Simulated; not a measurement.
# Cu(NCMe)F (C2H3CuFN): geometry optimisation

Aim: relax Cu(NCMe)F (C2H3CuFN) at this level.

Computed with an electronic-structure code. Level: RKS r2SCAN0-D4/def2-SVP.

## 1. Where the work starts

8 atoms, charge 0, spin multiplicity 1.

Atoms are counted from 1 here; the program's logs count them from 0.

Bond lengths: Cu1–N2 1.787 Å, Cu1–F8 1.748 Å, N2–C3 1.175 Å, C3–C4 1.450 Å, C4–H5 1.109 Å, C4–H6 1.109 Å, C4–H7 1.109 Å. Angles: N2–Cu1–F8 180.0°, Cu1–N2–C3 179.9°, N2–C3–C4 180.0°, C3–C4–H5 110.5°, C3–C4–H6 110.5°, C3–C4–H7 110.5°, H5–C4–H6 108.4°, H5–C4–H7 108.4°, H6–C4–H7 108.4°.

Coordinates:

```xyz
8

Cu   -0.00775    0.01113   -2.72684
N    -0.00461    0.00350   -0.93958
C    -0.00028   -0.00136    0.23509
C     0.00462   -0.00690    1.68518
H     0.26848    0.99703    2.07641
H     0.74537   -0.73840    2.06825
H    -0.99602   -0.28373    2.07586
F    -0.00982    0.01874   -4.47437
```

## 2. Relaxation

input.yaml reads:

```yaml
crystal:
  periodic: [false, false, false]
  atoms:
    - { symbol: Cu, position_ang: [-0.007745, 0.011131, -2.726837] }
    - { symbol: "N", position_ang: [-0.004611, 0.0035, -0.939577] }
    - { symbol: C, position_ang: [-0.000277, -0.001364, 0.235092] }
    - { symbol: C, position_ang: [0.004621, -0.006901, 1.685176] }
    - { symbol: H, position_ang: [0.268476, 0.997029, 2.076408] }
    - { symbol: H, position_ang: [0.74537, -0.738405, 2.068248] }
    - { symbol: H, position_ang: [-0.996021, -0.283728, 2.075864] }
    - { symbol: F, position_ang: [-0.009821, 0.018739, -4.474374] }
basis:
  gaussian: { orbitals: def2-SVP }
hamiltonian:
  xc: { name: r2SCAN0 }
  dispersion: d4
output:
  forces: true
relax:
  f_tol: 0.003
  max_steps: 120
```

Launch:

```
> dft run input.yaml --threads 1 --pin off --max-ram 2560MiB --backend cpu --events-out ev --progress --plain --runs-dir out
```

Output:

```text
Warning: RAYON_NUM_THREADS=1 ignored (pool sized by the plan → 1); use --threads N
The last accepted step is kept in <dir> (removed where the run ends without a failure and the disk answers)
Engine: dft, aarch64-unknown-linux-gnu
Functional definition: r2SCAN0
  parameter a = 0.25
  parameter k0 = 0.174
  parameter k1 = 0.065
  parameter a1 = 4.9479
  exchange = (1 - a)*r2scan_x(k0 = k0, k1 = k1, a1 = a1) + a*exact_x
  correlation = r2scan_c
1168 factors; integrals over basis functions are off by at most 4.6e-4 eV
mean field evaluation 1: about -50945.9647 eV, gradient 6.6e1 eV
mean field evaluation 2: about -50552.3505 eV, gradient 4.5e2 eV
mean field evaluation 4: about -50953.1514 eV, gradient 2.5e1 eV
mean field evaluation 8: about -50954.0507 eV, gradient 1.1e-1 eV
mean field evaluation 16: about -50954.1565 eV, gradient 1.7e-4 eV
mean field -50954.15648783 eV, -1872.5307129601 hartree, gradient 3.9e-5 eV, S^2 0.000000; 0 other end points of the search recorded, 0 dependent functions left out
the calculation of the forces begins
reference -50954.15650888 eV, -1872.5307137335 hartree; 30, 30 occupied and 72, 72 virtual orbitals, 1168 factors
relax step   1: F+E_penalty+E_count = -50954.19570987 eV  Δ(F+E_penalty+E_count) = +0.000e0 eV  max|allowed force component| = 3.065e0 eV/Å  Δτ_max = 0.0000 Å  (30 SCF iters, accepted)
these checks for a lower state are left out or cut short: starts, cluster_reference, orbital_swaps, neighbouring_geometries, increment
1168 factors; integrals over basis functions are off by at most 4.6e-4 eV
mean field -50954.20177642 eV, -1872.5323772849 hartree, gradient 1.2e-5 eV, S^2 0.000000; 0 other end points of the search recorded, 0 dependent functions left out
the calculation of the forces begins
reference -50954.20179736 eV, -1872.5323780545 hartree; 30, 30 occupied and 72, 72 virtual orbitals, 1168 factors
relax step   2: F+E_penalty+E_count = -50954.24113031 eV  Δ(F+E_penalty+E_count) = -4.542e-2 eV  max|allowed force component| = 3.694e-1 eV/Å  Δτ_max = 0.0235 Å  (38 SCF iters, accepted)
these checks for a lower state are left out or cut short: starts, cluster_reference, orbital_swaps, neighbouring_geometries, increment
1168 factors; integrals over basis functions are off by at most 4.6e-4 eV
mean field evaluation 32: about -50954.2050 eV, gradient 1.5e-5 eV
mean field -50954.20501903 eV, -1872.5324964487 hartree, gradient 1.5e-5 eV, S^2 0.000000; 0 other end points of the search recorded, 0 dependent functions left out
the calculation of the forces begins
reference -50954.20503998 eV, -1872.5324972186 hartree; 30, 30 occupied and 72, 72 virtual orbitals, 1168 factors
relax step   3: F+E_penalty+E_count = -50954.24431906 eV  Δ(F+E_penalty+E_count) = -3.189e-3 eV  max|allowed force component| = 1.841e-1 eV/Å  Δτ_max = 0.0064 Å  (29 SCF iters, accepted)
these checks for a lower state are left out or cut short: starts, cluster_reference, orbital_swaps, neighbouring_geometries, increment
1168 factors; integrals over basis functions are off by at most 4.6e-4 eV
mean field -50954.20583985 eV, -1872.5325266134 hartree, gradient 1.6e-5 eV, S^2 0.000000; 0 other end points of the search recorded, 0 dependent functions left out
the calculation of the forces begins
reference -50954.20586081 eV, -1872.5325273836 hartree; 30, 30 occupied and 72, 72 virtual orbitals, 1168 factors
relax step   4: F+E_penalty+E_count = -50954.24508250 eV  Δ(F+E_penalty+E_count) = -7.634e-4 eV  max|allowed force component| = 1.686e-2 eV/Å  Δτ_max = 0.0071 Å  (30 SCF iters, accepted)
these checks for a lower state are left out or cut short: starts, cluster_reference, orbital_swaps, neighbouring_geometries, increment
1168 factors; integrals over basis functions are off by at most 4.6e-4 eV
mean field -50954.20585108 eV, -1872.5325270259 hartree, gradient 3.1e-5 eV, S^2 0.000000; 0 other end points of the search recorded, 0 dependent functions left out
the calculation of the forces begins
reference -50954.20587204 eV, -1872.5325277962 hartree; 30, 30 occupied and 72, 72 virtual orbitals, 1168 factors
relax step   5: F+E_penalty+E_count = -50954.24508873 eV  Δ(F+E_penalty+E_count) = -6.237e-6 eV  max|allowed force component| = 2.049e-3 eV/Å  Δτ_max = 0.0007 Å  (24 SCF iters, accepted)
1168 factors; integrals over basis functions are off by at most 4.6e-4 eV
mean field -50954.20585108 eV, -1872.5325270259 hartree, gradient 3.1e-5 eV, S^2 0.000000; 1 other end points of the search recorded, 0 dependent functions left out
the calculation of the forces begins
reference -50954.20587204 eV, -1872.5325277962 hartree; 30, 30 occupied and 72, 72 virtual orbitals, 1168 factors
Total energy: -50954.24510969 eV, -1872.5339697534 hartree
Atom 0 at    -0.007485     0.011145    -2.724937 Å, force    -0.000488    -0.000006    -0.001690 eV/Å
Atom 1 at    -0.003761     0.003542    -0.910598 Å, force     0.001831    -0.000162     0.000081 eV/Å
Atom 2 at     0.000044    -0.001188     0.241102 Å, force    -0.001399     0.000386    -0.002049 eV/Å
Atom 3 at     0.004546    -0.006907     1.685454 Å, force     0.000171    -0.000170     0.001483 eV/Å
Atom 4 at     0.265799     0.987673     2.061485 Å, force    -0.000009     0.000006     0.000127 eV/Å
Atom 5 at     0.738265    -0.731622     2.053266 Å, force     0.000013    -0.000024     0.000087 eV/Å
Atom 6 at    -0.986938    -0.281166     2.060402 Å, force    -0.000024    -0.000004     0.000099 eV/Å
Atom 7 at    -0.010478     0.018524    -4.466174 Å, force    -0.000096    -0.000026     0.001862 eV/Å
Dipole moment:     0.005246    -0.009032     2.181206 e Å
```

Wall time 50 s (1 thread of Arm Neoverse V2, shared host); peak memory 0.25 GiB.

Energy and force along the way:

```tsv
step	energy from step 1 (eV)	largest force component (eV/Å)
1	0.0000	3.0647
2	-0.0454	0.3694
3	-0.0486	0.1841
4	-0.0494	0.0169
5	-0.0494	0.0020
```

Bonds that changed most:

```tsv
bond	before (Å)	after (Å)	change (Å)
Cu1–N2	1.787	1.814	+0.027
N2–C3	1.175	1.152	-0.023
C4–H5	1.109	1.095	-0.014
C4–H7	1.109	1.095	-0.014
C4–H6	1.109	1.095	-0.014
Cu1–F8	1.748	1.741	-0.006
C3–C4	1.450	1.444	-0.006
```

## 3. Summary of results

| quantity | value |
| --- | --- |
| energy gained | 0.0494 eV |
| root mean square move | 0.015 Å |
| dipole moment | 10.48 D |

In words: Bond lengths: Cu1–N2 1.814 Å, Cu1–F8 1.741 Å, N2–C3 1.152 Å, C3–C4 1.444 Å, C4–H5 1.095 Å, C4–H6 1.095 Å, C4–H7 1.095 Å. Angles: N2–Cu1–F8 180.0°, Cu1–N2–C3 179.9°, N2–C3–C4 180.0°, C3–C4–H5 109.9°, C3–C4–H6 109.9°, C3–C4–H7 109.9°, H5–C4–H6 109.0°, H5–C4–H7 109.0°, H6–C4–H7 109.0°. No frequencies were computed here.
